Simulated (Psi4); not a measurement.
**RbBr (SMILES [Br][Rb]): B3LYP/def2-TZVP (core potential, sweep point 3)**

What is the energy change on altering one bond length of RbBr at B3LYP/def2-TZVP (core potential, sweep point 3)? 

The calculation is run with Psi4 1.11.

### Step 1. The structure to begin with

RbBr: 2 atoms, total charge 0, spin state singlet. As SMILES, `[Br][Rb]`. Geometry: the measured bond length.

Bond lengths: Br1–Rb2 2.945 Å.

### Step 2. A single-point energy at B3LYP/def2-TZVP (core potential, sweep point 3)

job.in reads:

```
memory 1600 MB

molecule geom {
  0 1
  Br     0.000000     0.000000     0.000000
  Rb     0.000000     0.000000     2.944744
  symmetry c1
}

set reference rks
set puream true
set scf_type pk
set dft_radial_points 99
set dft_spherical_points 590

energy('b3lyp/def2-TZVP')
```

Launch:

```bash
$ psi4 -n 1 job.in job.out
```

job.out:

```text
Psi4 1.11 release

   => Loading Basis Set <=

    Name: DEF2-TZVP
    Role: ORBITAL
    Keyword: BASIS

    !!!  WARNING: ECP capability is in beta. Please check occupations closely.  !!!

         ---------------------------------------------------------
                                   SCF
                              RKS Reference
                        1 Threads,   1525 MiB Core
         ---------------------------------------------------------

  ==> Geometry <==

    Molecular point group: c1
    Full point group: C_inf_v

    Geometry (in Angstrom), charge = 0, multiplicity = 1:

       Center              X                  Y                   Z               Mass
    ------------   -----------------  -----------------  -----------------  -----------------
         BR           0.000000000000     0.000000000000    -1.526236275482    78.918337600000
         RB           0.000000000000     0.000000000000     1.418507724518    84.911789737900

  Running in c1 symmetry.

  Rotational constants: A = ************  B =      0.04753  C =      0.04753 [cm^-1]
  Rotational constants: A = ************  B =   1424.85265  C =   1424.85265 [MHz]
  Nuclear repulsion =   56.606218184348116

  Charge       = 0
  Multiplicity = 1
  Electrons    = 44
  Nalpha       = 22
  Nbeta        = 22

  ==> Algorithm <==

  SCF Algorithm Type is PK.
  DIIS enabled.
  MOM disabled.
  Fractional occupation disabled.
  Guess Type is SAD.
  Energy threshold   = 1.00e-06
  Density threshold  = 1.00e-06
  Integral threshold = 1.00e-12

  ==> Primary Basis <==

  Basis Set: DEF2-TZVP
    Blend: DEF2-TZVP
    Number of shells: 29
    Number of basis functions: 81
    Number of Cartesian functions: 91
    Spherical Harmonics?: true
    Max angular momentum: 3

  Core potential: DEF2-TZVP
    Number of shells: 4
    Number of ECP primitives: 10
    Number of ECP core electrons: 28
    Max angular momentum: 3

  ==> DFT Potential <==

   => LibXC <=

    Version 7.1.2

   => Composite Functional: B3LYP <=

    B3LYP Hyb-GGA Exchange-Correlation Functional

    Deriv               =              1
    GGA                 =           TRUE
    Meta                =          FALSE

    Exchange Hybrid     =           TRUE
    MP2 Hybrid          =          FALSE

   => Exchange Functionals <=

    0.0800   Slater exchange
    0.7200         Becke 88

   => Exact (HF) Exchange <=

    0.2000               HF

   => Correlation Functionals <=

    0.1900   Vosko, Wilk & Nusair (VWN5_RPA)
    0.8100   Lee, Yang & Parr

   => LibXC Density Thresholds  <==

    XC_HYB_GGA_XC_B3LYP:  1.00E-15

   => Molecular Quadrature <=

    Radial Scheme          =       TREUTLER
    Pruning Scheme         =           NONE
    Nuclear Scheme         =       TREUTLER

    Blocking Scheme        =         OCTREE
    BS radius alpha        =              1
    Pruning alpha          =              1
    Radial Points          =             99
    Spherical Points       =            590
    Total Points           =         112673
    Total Blocks           =           1059
    Max Points             =            255
    Max Functions          =             80
    Weights Tolerance      =       1.00E-15

  ==> Integral Setup <==

  Using in-core PK algorithm.
   Calculation information:
      Number of atoms:                   2
      Number of AO shells:              29
      Number of primitives:             56
      Number of atomic orbitals:        91
      Number of basis functions:        81

      Integral cutoff                 1.00e-12
      Number of threads:                 1

  Performing in-core PK
  Using 11032362 doubles for integral storage.
  We computed 88522 shell quartets total.
  Whereas there are 94830 unique shell quartets.

  ==> DiskJK: Disk-Based J/K Matrices <==

    J tasked:                  Yes
    K tasked:                  Yes
    wK tasked:                  No
    Memory [MiB]:              944
    Schwarz Cutoff:          1E-12

  Cached 100.0% of DFT collocation blocks in 0.195 [GiB].

  Minimum eigenvalue in the overlap matrix is 1.7627473010E-02.
  Reciprocal condition number of the overlap matrix is 4.9031068631E-03.
    Using symmetric orthogonalization.

  ==> Pre-Iterations <==

  SCF Guess: Superposition of Atomic Densities via on-the-fly atomic UHF (no occupation information).

   -------------------------
    Irrep   Nso     Nmo
   -------------------------
     A         81      81
   -------------------------
    Total      81      81
   -------------------------

  ==> Iterations <==

                        Total Energy        Delta E     RMS |[F,P]|

   @RKS iter SAD: -2596.29023849644318   -2.59629e+03   0.00000e+00
   @RKS iter   1: -2597.90423113504039   -1.61399e+00   2.00970e-02 ADIIS/DIIS
   @RKS iter   2: -2596.25550446878515    1.64873e+00   2.70970e-02 ADIIS/DIIS
   @RKS iter   3: -2598.31743982019316   -2.06194e+00   3.60968e-03 ADIIS/DIIS
   @RKS iter   4: -2598.37222149324816   -5.47817e-02   1.15319e-03 ADIIS/DIIS
   @RKS iter   5: -2598.37630842228600   -4.08693e-03   1.90739e-04 ADIIS/DIIS
   @RKS iter   6: -2598.37643739898749   -1.28977e-04   6.62553e-05 DIIS
   @RKS iter   7: -2598.37645722738807   -1.98284e-05   7.90379e-06 DIIS
   @RKS iter   8: -2598.37645745557757   -2.28189e-07   8.21373e-07 DIIS
  Energy and wave function converged.

  ==> Post-Iterations <==

   Electrons on quadrature grid:
      Ntotal   =   44.0000030835 ; deviation = 3.083e-06

    Orbital Energies [Eh]
    ---------------------

    Doubly Occupied:

       1A   -482.729897     2A    -62.378659     3A    -56.192431
       4A    -56.192362     5A    -56.192362     6A     -8.569548
       7A     -6.392031     8A     -6.391639     9A     -6.391639
      10A     -2.507838    11A     -2.507671    12A     -2.507671
      13A     -2.507323    14A     -2.507315    15A     -1.285353
      16A     -0.666045    17A     -0.654380    18A     -0.654380
      19A     -0.622785    20A     -0.208759    21A     -0.201360
      22A     -0.201360

    Virtual:

      23A     -0.061605    24A     -0.009885    25A     -0.009885
      26A     -0.003029    27A      0.018529    28A      0.018536
      29A      0.023883    30A      0.029239    31A      0.029239
      32A      0.035007    33A      0.055140    34A      0.055140
      35A      0.057665    36A      0.062873    37A      0.062874
      38A      0.084548    39A      0.084548    40A      0.142080
      41A      0.297941    42A      0.299198    43A      0.299198
      44A      0.316281    45A      0.316281    46A      0.362271
      47A      0.364750    48A      0.364750    49A      0.398056
      50A      0.398056    51A      0.435117    52A      0.441865
      53A      0.441865    54A      0.545942    55A      0.545942
      56A      0.581122    57A      0.740954    58A      0.941219
      59A      1.432651    60A      1.432654    61A      1.460278
      62A      1.460278    63A      1.505153    64A      1.626047
      65A      1.626048    66A      1.631038    67A      1.631038
      68A      1.632397    69A      1.632397    70A      1.721829
      71A      1.721829    72A      1.732011    73A      1.766873
      74A      4.082544    75A      4.082557    76A      4.111642
      77A      4.111642    78A      4.169371    79A      7.340480
      80A     12.848948    81A     38.726211

    Final Occupation by Irrep:
              A
    DOCC [    22 ]
    NA   [    22 ]
    NB   [    22 ]

  @RKS Final Energy: -2598.37645745557757

   => Energetics <=

    Nuclear Repulsion Energy =             56.6062181843481156
    One-Electron Energy =               -3739.3113675029326259
    Two-Electron Energy =                1160.8912370037714936
    DFT Exchange-Correlation Energy =     -76.5625451407645414
    Empirical Dispersion Energy =           0.0000000000000000
    VV10 Nonlocal Energy =                  0.0000000000000000
    Total Energy =                      -2598.3764574555775653

Computation Completed

Properties will be evaluated at   0.000000,   0.000000,   0.000000 [a0]

Properties computed using the SCF density matrix

 Multipole Moments:

 ------------------------------------------------------------------------------------
     Multipole            Electronic (a.u.)      Nuclear  (a.u.)        Total (a.u.)
 ------------------------------------------------------------------------------------

 L = 1.  Multiply by 2.5417464519 to convert [e a0] to [Debye]
 Dipole X            :         -0.0000000            0.0000000           -0.0000000
 Dipole Y            :         -0.0000000            0.0000000           -0.0000000
 Dipole Z            :         81.0934881          -76.8205798            4.2729084
 Magnitude           :                                                    4.2729084

 ------------------------------------------------------------------------------------

	total time  =          5 seconds =       0.08 minutes

    Psi4 run time: 0:00:04.90
```

Wall time 6.6 s (1 thread of Intel Xeon Platinum 8259CL at 2.50GHz (Skylake/Cascade Lake), shared host); peak memory 0.53 GiB.

### Step 3. The distorted shape

input.in reads:

```
memory 1.6 GB

molecule molecule1 {
  0 1
  Br     0.000000     0.000000    -2.355756
  Rb     0.000000     0.000000     2.944744
  symmetry c1
}

set {
  basis def2-TZVP
  puream true
  scf_type pk
  dft_radial_points 99
  dft_spherical_points 590
}

energy("b3lyp")
print_variables()
```

Launch:

```bash
$ psi4 -n 1 input.in input.out
```

input.out:

```text
Psi4 1.11 release

   => Loading Basis Set <=

    Name: DEF2-TZVP
    Role: ORBITAL
    Keyword: BASIS

    !!!  WARNING: ECP capability is in beta. Please check occupations closely.  !!!

         ---------------------------------------------------------
                                   SCF
                              RKS Reference
                        1 Threads,   1525 MiB Core
         ---------------------------------------------------------

  ==> Geometry <==

    Molecular point group: c1
    Full point group: C_inf_v

    Geometry (in Angstrom), charge = 0, multiplicity = 1:

       Center              X                  Y                   Z               Mass
    ------------   -----------------  -----------------  -----------------  -----------------
         BR           0.000000000000     0.000000000000    -2.747204978834    78.918337600000
         RB           0.000000000000     0.000000000000     2.553295021166    84.911789737900

  Running in c1 symmetry.

  Rotational constants: A = ************  B =      0.01467  C =      0.01467 [cm^-1]
  Rotational constants: A = ************  B =    439.77584  C =    439.77584 [MHz]
  Nuclear repulsion =   31.448131565144799

  Charge       = 0
  Multiplicity = 1
  Electrons    = 44
  Nalpha       = 22
  Nbeta        = 22

  ==> Algorithm <==

  SCF Algorithm Type is PK.
  DIIS enabled.
  MOM disabled.
  Fractional occupation disabled.
  Guess Type is SAD.
  Energy threshold   = 1.00e-06
  Density threshold  = 1.00e-06
  Integral threshold = 1.00e-12

  ==> Primary Basis <==

  Basis Set: DEF2-TZVP
    Blend: DEF2-TZVP
    Number of shells: 29
    Number of basis functions: 81
    Number of Cartesian functions: 91
    Spherical Harmonics?: true
    Max angular momentum: 3

  Core potential: DEF2-TZVP
    Number of shells: 4
    Number of ECP primitives: 10
    Number of ECP core electrons: 28
    Max angular momentum: 3

  ==> DFT Potential <==

   => LibXC <=

    Version 7.1.2

   => Composite Functional: B3LYP <=

    B3LYP Hyb-GGA Exchange-Correlation Functional

    Deriv               =              1
    GGA                 =           TRUE
    Meta                =          FALSE

    Exchange Hybrid     =           TRUE
    MP2 Hybrid          =          FALSE

   => Exchange Functionals <=

    0.0800   Slater exchange
    0.7200         Becke 88

   => Exact (HF) Exchange <=

    0.2000               HF

   => Correlation Functionals <=

    0.1900   Vosko, Wilk & Nusair (VWN5_RPA)
    0.8100   Lee, Yang & Parr

   => LibXC Density Thresholds  <==

    XC_HYB_GGA_XC_B3LYP:  1.00E-15

   => Molecular Quadrature <=

    Radial Scheme          =       TREUTLER
    Pruning Scheme         =           NONE
    Nuclear Scheme         =       TREUTLER

    Blocking Scheme        =         OCTREE
    BS radius alpha        =              1
    Pruning alpha          =              1
    Radial Points          =             99
    Spherical Points       =            590
    Total Points           =         112928
    Total Blocks           =           1100
    Max Points             =            256
    Max Functions          =             79
    Weights Tolerance      =       1.00E-15

  ==> Integral Setup <==

  Using in-core PK algorithm.
   Calculation information:
      Number of atoms:                   2
      Number of AO shells:              29
      Number of primitives:             56
      Number of atomic orbitals:        91
      Number of basis functions:        81

      Integral cutoff                 1.00e-12
      Number of threads:                 1

  Performing in-core PK
  Using 11032362 doubles for integral storage.
  We computed 74554 shell quartets total.
  Whereas there are 94830 unique shell quartets.

  ==> DiskJK: Disk-Based J/K Matrices <==

    J tasked:                  Yes
    K tasked:                  Yes
    wK tasked:                  No
    Memory [MiB]:              968
    Schwarz Cutoff:          1E-12

  Cached 100.0% of DFT collocation blocks in 0.172 [GiB].

  Minimum eigenvalue in the overlap matrix is 2.4448207905E-02.
  Reciprocal condition number of the overlap matrix is 7.8239652458E-03.
    Using symmetric orthogonalization.

  ==> Pre-Iterations <==

  SCF Guess: Superposition of Atomic Densities via on-the-fly atomic UHF (no occupation information).

   -------------------------
    Irrep   Nso     Nmo
   -------------------------
     A         81      81
   -------------------------
    Total      81      81
   -------------------------

  ==> Iterations <==

                        Total Energy        Delta E     RMS |[F,P]|

   @RKS iter SAD: -2596.14870094519301   -2.59615e+03   0.00000e+00
   @RKS iter   1: -2597.80523516498170   -1.65653e+00   2.03607e-02 DIIS/ADIIS
   @RKS iter   2: -2591.24665712449587    6.55858e+00   2.74425e-02 DIIS/ADIIS
   @RKS iter   3: -2598.13918699373198   -6.89253e+00   5.46881e-03 DIIS/ADIIS
   @RKS iter   4: -2598.30547149775248   -1.66285e-01   7.43471e-04 DIIS/ADIIS
   @RKS iter   5: -2598.17604395241142    1.29428e-01   3.98650e-03 DIIS/ADIIS
   @RKS iter   6: -2598.31310130062593   -1.37057e-01   4.82030e-04 DIIS/ADIIS
   @RKS iter   7: -2598.31432493060720   -1.22363e-03   4.82623e-05 DIIS
   @RKS iter   8: -2598.31432696366664   -2.03306e-06   4.01543e-05 DIIS
   @RKS iter   9: -2598.31434001716889   -1.30535e-05   3.42432e-06 DIIS
   @RKS iter  10: -2598.31434000040645    1.67624e-08   4.24566e-06 DIIS
   @RKS iter  11: -2598.31434009722898   -9.68225e-08   2.05511e-06 DIIS
   @RKS iter  12: -2598.31434012568116   -2.84522e-08   6.17696e-07 DIIS
  Energy and wave function converged.

  ==> Post-Iterations <==

   Electrons on quadrature grid:
      Ntotal   =   44.0000007576 ; deviation = 7.576e-07

    Orbital Energies [Eh]
    ---------------------

    Doubly Occupied:

       1A   -482.679788     2A    -62.328316     3A    -56.142680
       4A    -56.141765     5A    -56.141765     6A     -8.519008
       7A     -6.343077     8A     -6.340282     9A     -6.340282
      10A     -2.458422    11A     -2.457687    12A     -2.457687
      13A     -2.455476    14A     -2.455473    15A     -1.364269
      16A     -0.730381    17A     -0.730381    18A     -0.728051
      19A     -0.583159    20A     -0.149273    21A     -0.144796
      22A     -0.144796

    Virtual:

      23A     -0.110967    24A     -0.043061    25A     -0.043061
      26A     -0.037159    27A     -0.004891    28A     -0.004891
      29A     -0.001217    30A      0.006511    31A      0.006511
      32A      0.019080    33A      0.025383    34A      0.025383
      35A      0.031950    36A      0.031950    37A      0.032890
      38A      0.049290    39A      0.049290    40A      0.068307
      41A      0.255504    42A      0.255504    43A      0.257840
      44A      0.257840    45A      0.261454    46A      0.372945
      47A      0.372945    48A      0.383810    49A      0.435293
      50A      0.443504    51A      0.443504    52A      0.446104
      53A      0.446106    54A      0.476063    55A      0.476063
      56A      0.513540    57A      0.612449    58A      0.688340
      59A      1.479154    60A      1.479154    61A      1.480117
      62A      1.480122    63A      1.491193    64A      1.680339
      65A      1.680916    66A      1.680916    67A      1.682643
      68A      1.682654    69A      1.685784    70A      1.685784
      71A      1.730022    72A      1.730022    73A      1.753723
      74A      4.129443    75A      4.129443    76A      4.130712
      77A      4.130791    78A      4.140222    79A      7.135057
      80A     12.710907    81A     38.624587

    Final Occupation by Irrep:
              A
    DOCC [    22 ]
    NA   [    22 ]
    NB   [    22 ]

  @RKS Final Energy: -2598.31434012568116

   => Energetics <=

    Nuclear Repulsion Energy =             31.4481315651447986
    One-Electron Energy =               -3690.1525343881467052
    Two-Electron Energy =                1136.9085646257308326
    DFT Exchange-Correlation Energy =     -76.5185019284100036
    Empirical Dispersion Energy =           0.0000000000000000
    VV10 Nonlocal Energy =                  0.0000000000000000
    Total Energy =                      -2598.3143401256811558

Computation Completed

Properties will be evaluated at   0.000000,   0.000000,   0.000000 [a0]

Properties computed using the SCF density matrix

 Multipole Moments:

 ------------------------------------------------------------------------------------
     Multipole            Electronic (a.u.)      Nuclear  (a.u.)        Total (a.u.)
 ------------------------------------------------------------------------------------

 L = 1.  Multiply by 2.5417464519 to convert [e a0] to [Debye]
 Dipole X            :          0.0000000            0.0000000            0.0000000
 Dipole Y            :         -0.0000000            0.0000000           -0.0000000
 Dipole Z            :        146.6092876         -138.2760209            8.3332667
 Magnitude           :                                                    8.3332667

 ------------------------------------------------------------------------------------

	total time  =          5 seconds =       0.08 minutes

  Variable Map:
  ----------------------------------------------------------------------------
  "CURRENT ENERGY"              =>   -2598.314340125681
  "CURRENT REFERENCE ENERGY"    =>   -2598.314340125681
  "DD SOLVATION ENERGY"         =>       0.000000000000
  "DFT FUNCTIONAL TOTAL ENERGY" =>   -2598.314340125681
  "DFT TOTAL ENERGY"            =>   -2598.314340125681
  "DFT VV10 ENERGY"             =>       0.000000000000
  "DFT XC ENERGY"               =>     -76.518501928410
  "GRID ELECTRONS ALPHA"        =>      22.000000378812
  "GRID ELECTRONS BETA"         =>      22.000000378812
  "GRID ELECTRONS TOTAL"        =>      44.000000757623
  "NUCLEAR REPULSION ENERGY"    =>      31.448131565145
  "ONE-ELECTRON ENERGY"         =>   -3690.152534388147
  "PCM POLARIZATION ENERGY"     =>       0.000000000000
  "PE ENERGY"                   =>       0.000000000000
  "SCF ITERATION ENERGY"        =>   -2598.314340125681
  "SCF ITERATIONS"              =>      12.000000000000
  "SCF TOTAL ENERGY"            =>   -2598.314340125681
  "TWO-ELECTRON ENERGY"         =>    1136.908564625731
  "XC GRID RADIAL POINTS"       =>      99.000000000000
  "XC GRID SPHERICAL POINTS"    =>     590.000000000000
  "XC GRID TOTAL POINTS"        =>  112928.000000000000

  Array Variable Map:
  ----------------------------------------------------------------------------
  "CURRENT DIPOLE"              =>       0.000000000212 ... 8.333266690612 1 by 3
  "SCF DIPOLE"                  =>       0.000000000212 ... 8.333266690612 1 by 3
  "SCF TOTAL ENERGIES"          =>   -2596.148700945193 ... -2598.314340125681 1 by 13

    Psi4 run time: 0:00:05.10
```

Run time: 6.6 s. Hardware: 1 thread of Intel Xeon Platinum 8259CL at 2.50GHz (Skylake/Cascade Lake), shared host; peak memory 0.51 GiB.

### Step 4. Results

At B3LYP/def2-TZVP (core potential, sweep point 3):

```
                                                           quantity           value
                                          first shape: total energy  -2598.37646 Eh
                                         first shape: dipole moment         10.86 D
                                           first shape: HOMO energy        -5.48 eV
                                           first shape: LUMO energy        -1.68 eV
                                         first shape: HOMO–LUMO gap         3.80 eV
                                      distorted shape: total energy  -2598.31434 Eh
                                     distorted shape: dipole moment         21.18 D
                                       distorted shape: HOMO energy        -3.94 eV
                                       distorted shape: LUMO energy        -3.02 eV
                                     distorted shape: HOMO–LUMO gap         0.92 eV
energy change with the Br1–Rb2 bond stretched from 2.945 to 5.300 Å        1.690 eV
```

In words: With the Br1–Rb2 bond stretched from 2.945 to 5.300 Å the energy rises by 1.69 eV (39 kcal/mol). The first shape isn't relaxed at this level, so the change isn't measured from a minimum.
